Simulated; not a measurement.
# 12 N2 in a periodic box: molecular dynamics, part 2 of 2

Purpose: to see how the packed molecules move, order and perhaps react. The start is relaxed first. Runs: 290 steps of 1 fs under a Langevin thermostat at 300 K; 300 steps of 1 fs under a Langevin thermostat and barostat at 300 K and 1 GPa. The molecules were packed at random to 0.891 g/cm³.

DFT PBE+D3(BJ), plane waves, PAW, scalar-relativistic, no spin polarisation.

**7. Snapshots as a file**

Positions (Å) and forces (eV/Å):

```xyz
24
Lattice="8.556 0.000 0.000 0.000 8.556 0.000 0.000 0.000 8.556" Properties=species:S:1:pos:R:3:forces:R:3 pbc="T T T" time_fs=72.0 T=306 dE=0.3293
N     8.600    7.076    5.950   -0.169   -0.410   -0.757
N     8.429    6.629    4.951    0.093    0.342    0.686
N     2.031    4.033    6.294   -0.872   -0.462   -0.568
N     1.181    3.588    5.734    0.888    0.423    0.596
N     6.646    3.471    4.540    1.348    1.019    2.553
N     6.153    3.137    3.637   -1.370   -0.905   -2.607
N     6.098    0.040    2.655   -1.615   -0.300   -2.784
N     5.537   -0.069    1.683    1.605    0.370    2.778
N     2.356   -0.667    7.705   -0.225   -0.916    0.249
N     2.611    0.386    7.546    0.183    1.004   -0.111
N     7.189    5.834    1.460   -3.595   -0.100    0.792
N     8.241    5.837    1.227    3.629    0.022   -0.832
N     3.946    4.102    0.632    0.213   -0.455   -0.200
N     4.409    3.149    0.315   -0.167    0.407    0.161
N     0.969    2.736    2.074    0.775    0.864    1.247
N     0.470    2.186    1.276   -0.811   -0.881   -1.287
N     2.436    5.586    3.140    1.593    1.285   -0.704
N     3.262    6.245    2.777   -1.662   -1.240    0.656
N     2.455    0.699    4.222   -1.420   -1.086    0.350
N     3.313    1.336    4.010    1.425    1.064   -0.327
N     6.962    0.989    6.488   -0.947    0.120    0.230
N     5.873    1.062    6.690    0.930   -0.098   -0.181
N     4.764    6.446    6.641   -0.047   -0.079   -0.525
N     4.479    6.408    5.574    0.216    0.013    0.584
24
Lattice="8.556 0.000 0.000 0.000 8.556 0.000 0.000 0.000 8.556" Properties=species:S:1:pos:R:3:forces:R:3 pbc="T T T" time_fs=145.0 T=343 dE=0.3891
N     8.453    7.171    5.920    0.029   -0.237   -0.437
N     8.626    6.688    4.941   -0.109    0.265    0.396
N     2.027    3.888    6.268    1.871    0.068    1.481
N     1.172    3.855    5.600   -1.792   -0.103   -1.425
N     6.870    3.281    4.357    1.883   -0.193    2.447
N     6.213    3.378    3.504   -1.964    0.265   -2.525
N     6.032   -0.191    2.475   -1.588    0.697   -1.035
N     5.141    0.171    1.906    1.696   -0.722    1.017
N     2.457   -0.419    7.438    0.065    0.002    0.039
N     3.202    0.309    7.799   -0.302   -0.056    0.058
N     7.385    5.565    1.441   -1.185   -0.412    0.635
N     8.296    5.894    0.936    1.200    0.437   -0.679
N     4.051    3.802    0.805   -0.651    1.458    0.663
N     4.469    2.905    0.349    0.765   -1.366   -0.731
N     1.302    2.672    1.758    0.509    0.227    0.149
N     0.318    2.280    1.469   -0.613   -0.248   -0.198
N     2.457    5.614    2.989    0.753    0.374   -0.145
N     3.436    6.093    2.790   -0.798   -0.333    0.166
N     2.529    0.849    4.293   -0.240   -0.234    0.141
N     3.292    1.495    3.836    0.231    0.225   -0.042
N     6.844    1.324    6.540   -1.696   -0.717    0.765
N     5.862    0.938    6.907    1.906    0.680   -0.765
N     5.241    6.303    6.721    0.329   -0.079    0.683
N     4.785    6.333    5.724   -0.297    0.002   -0.658
24
Lattice="8.556 0.000 0.000 0.000 8.556 0.000 0.000 0.000 8.556" Properties=species:S:1:pos:R:3:forces:R:3 pbc="T T T" time_fs=218.0 T=330 dE=0.5487
N     8.384    7.280    5.705    1.159   -0.478   -2.154
N     8.892    7.075    4.727   -1.188    0.423    2.146
N     2.159    3.715    6.261    1.144    0.029    0.915
N     1.298    3.700    5.589   -1.024    0.027   -0.775
N     7.365    3.529    3.909    3.928   -1.018    2.280
N     6.454    3.747    3.390   -4.132    0.953   -2.236
N     5.982   -0.205    1.859   -1.432    0.784    0.027
N     4.980    0.283    1.867    1.645   -1.025    0.132
N     2.763    0.098    7.214   -0.274   -0.271   -1.545
N     2.956    0.211    8.280    0.181    0.175    1.716
N     7.449    5.668    1.272   -1.075   -0.053    0.435
N     8.444    5.724    0.823    1.120    0.087   -0.539
N     4.335    3.758    0.679   -0.430    1.140   -0.050
N     4.696    2.726    0.702    0.387   -0.830   -0.100
N     1.284    2.723    1.942    0.489    0.328    0.360
N     0.550    2.177    1.337   -0.504   -0.379   -0.442
N     2.555    5.523    2.906    0.892    0.598   -0.189
N     3.469    6.111    2.683   -0.903   -0.568    0.237
N     2.463    0.752    4.516   -1.147   -0.699    0.463
N     3.256    1.281    3.984    1.141    0.803   -0.621
N     6.560    1.824    6.981   -0.334   -1.818    0.235
N     6.333    0.744    7.146    0.379    1.838   -0.293
N     5.479    5.927    6.720   -0.748    0.650   -1.225
N     4.956    6.406    5.861    0.729   -0.696    1.224
24
Lattice="8.556 0.000 0.000 0.000 8.556 0.000 0.000 0.000 8.556" Properties=species:S:1:pos:R:3:forces:R:3 pbc="T T T" time_fs=290.0 T=234 dE=0.3193
N     8.623    7.226    5.527    0.279    0.007   -1.110
N     8.867    7.271    4.445   -0.313   -0.047    1.109
N     2.126    3.390    6.338   -1.479    0.474   -1.212
N     1.301    3.601    5.615    1.417   -0.320    1.364
N     7.255    3.855    3.645    2.958    0.116   -0.712
N     6.204    3.815    3.898   -3.040   -0.108    0.756
N     6.116   -0.376    1.774   -0.137    0.183    0.052
N     5.122    0.086    1.896    0.203   -0.100   -0.065
N     3.233    0.483    7.371   -0.237   -0.172    0.380
N     2.615    0.097    8.200    0.217    0.110   -0.315
N     7.329    5.574    0.961   -3.278   -0.060    0.231
N     8.405    5.584    0.878    3.406    0.058   -0.300
N     4.630    4.087    0.700   -0.062   -0.500   -0.064
N     4.666    2.984    0.643   -0.040    0.501    0.062
N     1.133    2.550    2.099   -0.097   -0.076   -0.445
N     0.822    2.317    1.064    0.077    0.097    0.364
N     2.759    5.583    3.314    0.408    0.332   -0.389
N     3.432    6.178    2.668   -0.455   -0.361    0.413
N     2.537    1.062    4.351   -2.204   -0.837    0.334
N     3.557    1.390    4.178    2.316    0.722   -0.386
N     6.375    2.006    6.921    0.413   -0.930   -0.019
N     6.767    0.969    6.968   -0.369    0.933   -0.032
N     5.504    5.996    6.622    0.730   -0.409    0.455
N     4.672    6.459    6.079   -0.713    0.387   -0.472
```

On run 1: Against a set 300 K the second half averages 304 K with a spread of 44 K (in equilibrium 24 atoms would scatter by about 50 K, over a far longer run). Over the second half N atoms stand 0.6 Å (root mean square) from where they began, and the farthest move is 1.4 Å.

**8. Run 2**

300 steps of 1 fs under a Langevin thermostat and barostat at 300 K and 1 GPa, starting from the last frame of an earlier run, with new velocities.

File input.yaml:

```yaml
accuracy: low
crystal:
  lattice:
    - [8.556259, 0.0, 0.0]
    - [0.0, 8.556259, 0.0]
    - [0.0, 0.0, 8.556259]
  atoms:
    - { symbol: "N", position: [1.00786338, 0.84459007, 0.6459781] }
    - { symbol: "N", position: [1.03636054, 0.84975789, 0.51945872] }
    - { symbol: "N", position: [0.24848255, 0.3961921, 0.74068225] }
    - { symbol: "N", position: [0.15207231, 0.42089013, 0.6562526] }
    - { symbol: "N", position: [0.84788815, 0.4505784, 0.42595546] }
    - { symbol: "N", position: [0.72508194, 0.44585283, 0.45552963] }
    - { symbol: "N", position: [0.71484612, -0.04398461, 0.20737748] }
    - { symbol: "N", position: [0.59867134, 0.01010785, 0.22161846] }
    - { symbol: "N", position: [0.37790103, 0.05648719, 0.86142226] }
    - { symbol: "N", position: [0.30558513, 0.01128876, 0.95839681] }
    - { symbol: "N", position: [0.85656327, 0.6514199, 0.11231575] }
    - { symbol: "N", position: [0.98236757, 0.65266958, 0.10257414] }
    - { symbol: "N", position: [0.54111658, 0.4776424, 0.08176552] }
    - { symbol: "N", position: [0.54528289, 0.34869879, 0.07516245] }
    - { symbol: "N", position: [0.13235823, 0.2980693, 0.24528315] }
    - { symbol: "N", position: [0.09604783, 0.27077049, 0.12440269] }
    - { symbol: "N", position: [0.32249532, 0.65250821, 0.38735437] }
    - { symbol: "N", position: [0.4011502, 0.7220284, 0.31180988] }
    - { symbol: "N", position: [0.296538, 0.12417278, 0.50857995] }
    - { symbol: "N", position: [0.41576343, 0.16241143, 0.48829819] }
    - { symbol: "N", position: [0.74508769, 0.23446067, 0.80894122] }
    - { symbol: "N", position: [0.79089324, 0.11329791, 0.81440931] }
    - { symbol: "N", position: [0.64326161, 0.70078551, 0.77387268] }
    - { symbol: "N", position: [0.54605091, 0.75489282, 0.71051145] }
basis:
  ecutwfc: 420.0
kpoints:
  mp_grid: { grid: [1, 1, 1] }
hamiltonian:
  xc: pbe
  dispersion: d3bj
scf:
  occupations: { method: fermi_dirac, width: 0.02 }
  lower_state_search: "off"
md:
  timestep: 1
  n_steps: 300
  ensemble: npt_langevin
  temperature: 300.0
  initial_velocities: maxwell_boltzmann
  seed: 374225
  friction: 0.01
  pressure: 1.0
  fix_cell: [shape]
```

Command:

```console
dft run input.yaml --threads 1 --pin off --max-ram 3072MiB --backend cpu --events-out ev --progress --plain --runs-dir out
```

What it wrote, cut to the lines that bear on the results:

```text
Warning: md: disabling space-group detection — thermal motion breaks the input geometry's symmetry, so no spatial operation reduces the k-mesh or symmetrises the density; time reversal is kept, so that k and −k are solved as one point where they differ and the mesh holds both, and exact [...]
Warning: RAYON_NUM_THREADS=1 ignored (pool sized by the plan → 1); use --threads N
[...]
Pseudopotentials: kind: paw
Pseudopotential: N, paw, valence charge 5, recommended cutoff 420 eV (normal), N.paw
Functional definition: PBE
[...]
Crystal: 24 atoms, lattice volume = 626.400 Å³
[...]
md step    16: t =    16.00 fs  T =   280.8 K  F+E_penalty+E_count = -9217.05596046 eV  E_kin = 0.871073 eV  conserved = -9212.51705143 eV  P_inst = 1.7454 GPa  V = 620.7474 Å³  selection 1  (7 SCF iters)
md step    17: t =    17.00 fs  T =   259.1 K  F+E_penalty+E_count = -9217.02890867 eV  E_kin = 0.803861 eV  conserved = -9212.51539699 eV  P_inst = 1.7833 GPa  V = 619.5328 Å³  selection 1  (6 SCF iters)
md step    18: t =    18.00 fs  T =   275.8 K  F+E_penalty+E_count = -9217.04487769 eV  E_kin = 0.855474 eV  conserved = -9212.51729443 eV  P_inst = 1.4950 GPa  V = 618.3210 Å³  selection 1  (7 SCF iters)
```

**9. The log goes on: dynamics from the last frame of the run before**

Output, continued, cut to the lines that bear on the results:

```text
md step    19: t =    19.00 fs  T =   279.3 K  F+E_penalty+E_count = -9217.08481137 eV  E_kin = 0.866448 eV  conserved = -9212.51906028 eV  P_inst = 0.9354 GPa  V = 617.0229 Å³  selection 1  (7 SCF iters)
[...]
md step    32: t =    32.00 fs  T =   299.6 K  F+E_penalty+E_count = -9216.99917591 eV  E_kin = 0.929482 eV  conserved = -9212.51530930 eV  P_inst = 1.6293 GPa  V = 596.0006 Å³  selection 1  (7 SCF iters)
[...]
  conserved energy: peak-to-peak 8.969e-3 eV (3.737e-4 eV/atom) at the most on one of 3 selections of grids, which stood over 229.0 fs
  cell: V = 518.6073 Å³ at the end; means of 301 rows, the approach among them: V = 541.5581 Å³, P_inst = 0.9302 GPa
  mean static stress (GPa): xx 0.7803  yy 0.6574  zz 0.7698  yz 0.1722  xz -0.2262  xy -0.1436
  the result is of one more SCF, on plane waves selected at the last cell: its energy does not rank with the rows'
```

Wall time 29 min (1 thread of Arm Neoverse N1, shared host); peak memory 0.54 GiB.

**10. What the atoms did**

One step in 12; energies are changes from step 0; msd is the mean square displacement from the start, the centre of mass held:

| time (fs) | T (K) | potential energy change (meV/atom) | conserved energy change (meV/atom) | volume (Å³/atom) | pressure (GPa) | msd N (Å²) |
| --- | --- | --- | --- | --- | --- | --- |
| 0.0 | 288 | 0.0 | 0.00 | 26.10 | 0.6 | 0.000 |
| 12.0 | 280 | 3.0 | 0.07 | 26.06 | -0.4 | 0.005 |
| 24.0 | 221 | 7.0 | 0.18 | 25.43 | -0.9 | 0.020 |
| 36.0 | 279 | 6.1 | 0.17 | 24.55 | -0.6 | 0.041 |
| 48.0 | 324 | 9.7 | 0.20 | 23.52 | 0.7 | 0.071 |
| 60.0 | 330 | 11.1 | 0.19 | 22.53 | 1.5 | 0.111 |
| 72.0 | 381 | 10.4 | 0.15 | 21.70 | 1.8 | 0.158 |
| 84.0 | 373 | 14.7 | 0.18 | 21.14 | 2.2 | 0.218 |
| 96.0 | 368 | 15.9 | 0.22 | 20.74 | 1.7 | 0.288 |
| 108.0 | 329 | 19.3 | 0.18 | 20.63 | 1.0 | 0.357 |
| 120.0 | 271 | 23.3 | 0.21 | 20.76 | 0.0 | 0.424 |
| 132.0 | 299 | 23.8 | 0.20 | 21.01 | -0.1 | 0.483 |
| 144.0 | 307 | 16.8 | 0.15 | 21.49 | 0.9 | 0.526 |
| 156.0 | 406 | 9.5 | 0.07 | 22.04 | 1.4 | 0.563 |
| 168.0 | 428 | 5.9 | 0.03 | 22.44 | 1.7 | 0.592 |
| 180.0 | 413 | 7.2 | 0.24 | 22.64 | 1.5 | 0.622 |
| 192.0 | 365 | 3.4 | 0.20 | 22.82 | 0.8 | 0.648 |
| 204.0 | 294 | 6.6 | 0.22 | 22.95 | 0.6 | 0.672 |
| 216.0 | 295 | 8.7 | 0.29 | 22.89 | 0.5 | 0.698 |
| 228.0 | 310 | 7.7 | 0.22 | 22.84 | 0.6 | 0.717 |
| 240.0 | 284 | 9.2 | 0.11 | 22.85 | 0.4 | 0.731 |
| 252.0 | 249 | 11.9 | 0.30 | 22.67 | 1.2 | 0.748 |
| 264.0 | 240 | 11.6 | 0.34 | 22.42 | 1.7 | 0.762 |
| 276.0 | 276 | 9.4 | 0.19 | 22.17 | 1.5 | 0.775 |
| 288.0 | 287 | 13.2 | 0.31 | 21.87 | 0.9 | 0.790 |
| 300.0 | 250 | 14.0 | 0.29 | 21.61 | 0.8 | 0.808 |

time (fs), T (K) and a bar:
```
      0.0        288 ##########
     13.0        286 ##########
     26.0        216 
     39.0        278 ########
     52.0        320 ##############
     65.0        329 ###############
     78.0        373 #####################
     91.0        377 ######################
    104.0        351 ##################
    117.0        290 ##########
    130.0        334 ################
    143.0        322 ##############
    157.0        398 #########################
    170.0        436 ##############################
    183.0        425 ############################
    196.0        299 ###########
    209.0        305 ############
    222.0        310 #############
    235.0        325 ###############
    248.0        266 #######
    261.0        253 #####
    274.0        283 #########
    287.0        281 #########
    300.0        250 #####
```

Pair distribution over the second half of the run:

```csv
r (Å),g N–N
0.68,0.00
0.84,0.00
1.00,4.72
1.16,5.21
1.32,0.00
1.48,0.00
1.64,0.00
1.80,0.00
1.96,0.00
2.12,0.00
2.28,0.00
2.44,0.00
2.60,0.06
2.76,0.33
2.92,0.57
3.08,0.92
3.24,1.45
3.40,1.52
3.56,1.65
3.72,1.60
3.88,1.68
```

First peaks of g(r) (not always the tallest), and, where a minimum follows, the mean number of second-named atoms round a first-named one up to the next minimum:

| pair | peak (Å) | height | minimum (Å) | neighbours |
| --- | --- | --- | --- | --- |
| N–N | 1.08 | 9.7 | 1.32 | 1.0 |

**11. Frames from the trajectory**

Positions (Å) and forces (eV/Å):

```xyz
24
Lattice="8.029 0.000 0.000 0.000 8.029 0.000 0.000 0.000 8.029" Properties=species:S:1:pos:R:3:forces:R:3 pbc="T T T" time_fs=75.0 T=367 dE=0.3338
N     7.912    6.704    4.748   -0.158   -0.454    0.880
N     8.090    7.221    3.799    0.131    0.452   -0.827
N     2.014    3.386    6.120   -0.217    0.120    0.019
N     1.091    3.653    5.579    0.133   -0.031    0.170
N     6.800    3.700    3.518   -1.006   -0.477    0.086
N     5.844    3.149    3.642    1.194    0.615   -0.136
N     5.769   -0.466    1.753    0.129   -0.091   -0.127
N     4.996    0.227    2.120    0.058   -0.094    0.108
N     2.979    0.419    7.060   -1.027   -0.644    1.060
N     2.321   -0.116    7.780    0.957    0.600   -1.036
N     7.098    4.766    0.491    1.527    0.435   -0.111
N     8.182    5.003    0.407   -1.424   -0.187    0.062
N     4.411    3.683    0.433   -0.386   -2.546    1.034
N     4.357    2.612    0.763    0.032    2.712   -0.820
N     0.983    2.490    1.699    0.197    0.286    0.309
N     0.649    1.709    1.004   -0.339   -0.287   -0.266
N     2.800    5.139    3.223   -0.356   -1.853    1.167
N     2.966    6.046    2.648    0.300    1.823   -1.223
N     2.567    1.135    3.906    1.521    1.850   -0.050
N     3.247    2.023    3.862   -1.654   -2.047    0.102
N     6.127    2.013    6.590    0.660    2.387    0.651
N     5.918    0.994    6.284   -0.441   -2.500   -0.775
N     4.813    5.251    6.179    1.654   -2.353    0.320
N     4.238    6.150    6.000   -1.482    2.285   -0.600
24
Lattice="8.052 0.000 0.000 0.000 8.052 0.000 0.000 0.000 8.052" Properties=species:S:1:pos:R:3:forces:R:3 pbc="T T T" time_fs=150.0 T=355 dE=0.3548
N     7.804    6.659    4.539    0.146    0.772   -0.568
N     7.910    7.489    3.810    0.182   -0.774    0.878
N     1.940    3.539    6.311   -0.206   -0.039   -0.136
N     0.959    3.615    5.811    0.284   -0.083   -0.065
N     6.336    4.082    3.475   -0.183   -3.592    0.463
N     6.252    2.973    3.673    0.316    3.514   -0.678
N     5.952   -0.824    1.482   -0.104    0.020   -0.086
N     5.755   -0.160    2.339   -0.307   -0.010   -0.151
N     2.570    0.305    7.153    0.678    1.056   -0.935
N     2.070   -0.429    7.788   -0.673   -0.986    0.860
N     7.434    4.665    0.305    2.277    1.038   -0.786
N     8.419    5.073   -0.045   -2.557   -0.741    1.133
N     4.082    3.575    0.616   -1.007    3.616   -0.779
N     4.372    2.562    0.837    0.976   -3.576    0.856
N     1.016    2.164    1.415    1.358    0.934    0.324
N     0.118    1.591    1.185   -1.420   -0.903   -0.345
N     3.240    5.384    3.060   -0.518    0.587   -0.490
N     2.549    6.012    2.464    0.469   -0.460    0.475
N     2.475    1.551    3.887    0.472    0.530    0.015
N     3.023    2.513    3.893   -0.242   -0.841   -0.086
N     6.381    1.993    6.674   -0.751   -0.996   -0.278
N     5.694    1.147    6.459    0.812    0.888    0.173
N     4.926    5.196    5.665    1.147   -1.748   -1.027
N     4.408    5.981    6.207   -1.148    1.794    1.233
24
Lattice="8.183 0.000 0.000 0.000 8.183 0.000 0.000 0.000 8.183" Properties=species:S:1:pos:R:3:forces:R:3 pbc="T T T" time_fs=225.0 T=297 dE=0.1946
N     8.004    6.650    4.742    0.564    1.260   -0.112
N     8.401    7.687    4.670   -0.592   -1.306    0.059
N     1.777    3.683    6.415    0.239    0.148    0.174
N     0.931    3.252    5.861   -0.221   -0.062   -0.163
N     6.183    3.952    3.271    0.960   -1.530    0.487
N     6.728    3.018    3.545   -0.900    1.521   -0.350
N     5.680   -0.978    1.155   -0.021   -0.125   -0.568
N     5.892   -0.449    2.093    0.008    0.228    0.565
N     2.117    0.140    7.079    0.452    0.323   -0.672
N     1.585   -0.256    7.951   -0.175   -0.492    0.440
N     7.501    4.543    0.596   -1.835   -2.329   -0.273
N     8.162    5.397    0.665    1.755    2.318    0.124
N     4.228    3.412    0.606   -0.463    1.639   -1.324
N     4.468    2.551    1.225    0.468   -1.754    1.029
N     0.661    1.977    1.286    0.009    0.089    0.122
N    -0.089    1.181    1.408    0.059    0.211    0.081
N     3.613    5.741    2.230    0.298   -0.210    0.171
N     2.539    5.959    2.159   -0.529    0.143    0.077
N     2.697    1.179    3.888    0.222    0.227   -0.093
N     3.110    2.192    3.740   -0.151   -0.268    0.143
N     6.670    1.550    6.730    0.004   -0.025    0.048
N     5.712    1.244    6.281   -0.068    0.014   -0.049
N     5.161    5.626    5.584   -1.018    1.236    1.161
N     4.595    6.354    6.215    0.935   -1.257   -1.077
24
Lattice="8.034 0.000 0.000 0.000 8.034 0.000 0.000 0.000 8.034" Properties=species:S:1:pos:R:3:forces:R:3 pbc="T T T" time_fs=300.0 T=250 dE=0.3348
N     7.785    6.433    4.862   -0.629   -0.982    0.264
N     8.442    7.263    4.591    0.687    0.884   -0.413
N     1.550    3.716    6.545   -0.442   -0.556   -1.227
N     1.165    3.280    5.596    0.344    0.637    1.353
N     6.016    3.742    3.213   -1.562    2.552   -0.976
N     6.525    2.879    3.618    1.501   -2.421    1.221
N     5.182   -0.630    1.062    0.745    0.326    1.780
N     5.596   -0.457    2.083   -0.728   -0.330   -1.693
N     2.150    0.044    6.842    0.362    0.531   -1.659
N     1.948   -0.232    7.876   -0.276   -0.502    1.713
N     7.113    4.433    0.803   -0.524    0.024   -0.267
N     7.929    5.165    0.842    0.335    0.578   -0.131
N     4.466    3.128    0.116   -0.172   -1.563    1.858
N     4.419    2.429    0.991    0.049    1.530   -2.028
N     0.112    2.117    1.330    0.254   -2.013    0.611
N     0.073    1.087    1.753    0.090    1.528   -0.631
N     3.364    5.249    2.093    0.536   -0.180   -0.126
N     2.324    5.540    2.288   -0.543    0.193    0.303
N     3.091    1.076    3.829   -0.385    1.341   -0.235
N     2.791    2.134    3.662    0.495   -1.452    0.105
N     6.411    0.828    6.344   -0.377    0.423   -0.246
N     5.655    1.415    5.791    0.365   -0.394    0.457
N     4.785    5.939    5.128   -0.108    0.009    0.092
N     4.602    6.416    6.105   -0.021   -0.163   -0.123
```

On run 2: Against a set 300 K the second half averages 315 K, going from 355 to 250 K over that half. The conserved energy strays from its start by at most 0.37 meV/atom, 0.9 % of the mean kinetic energy, so a step of 1 fs is short enough over this time. Over the second half N atoms stand 0.8 Å (root mean square) from where they began, and the farthest move is 1.5 Å. The volume changes by -17.2 % from first to last step, and is still moving at the end, so it is no equilibrium value.

**12. Summary of results**

What follows sums up all 2 parts. Changes of volume or cell count from the first structure of part 1.

| quantity | value |
| --- | --- |
| relaxation of the start | 8 moves, 3.133 eV lower |
| run 1: length | 290 steps of 1 fs |
| run 1: temperature, first and last step | 288 and 234 K |
| run 1: temperature, second half | mean 304 K, from 204 to 392 K |
| run 1: potential energy, second half | +20 meV/atom from this run's first step |
| run 1: mean square displacement, second half | N 0.356 Å² |
| run 2: length | 300 steps of 1 fs |
| run 2: temperature, first and last step | 288 and 250 K |
| run 2: temperature, second half | mean 315 K, from 225 to 447 K |
| run 2: potential energy, second half | +9 meV/atom from this run's first step |
| run 2: largest change of the conserved energy | 0.37 meV/atom |
| run 2: volume, first and last step | 26.10 and 21.61 Å³/atom |
| run 2: mean square displacement, second half | N 0.698 Å² |

Mean temperatures of the second halves: 304 K, 315 K. In the last run: the volume changes by -17.2 % from first to last step, and is still moving at the end, so it is no equilibrium value. 300 fs on 24 atoms is far too short and small for converged averages. The settings are cheap ones for dynamics (low accuracy level or one k-point).
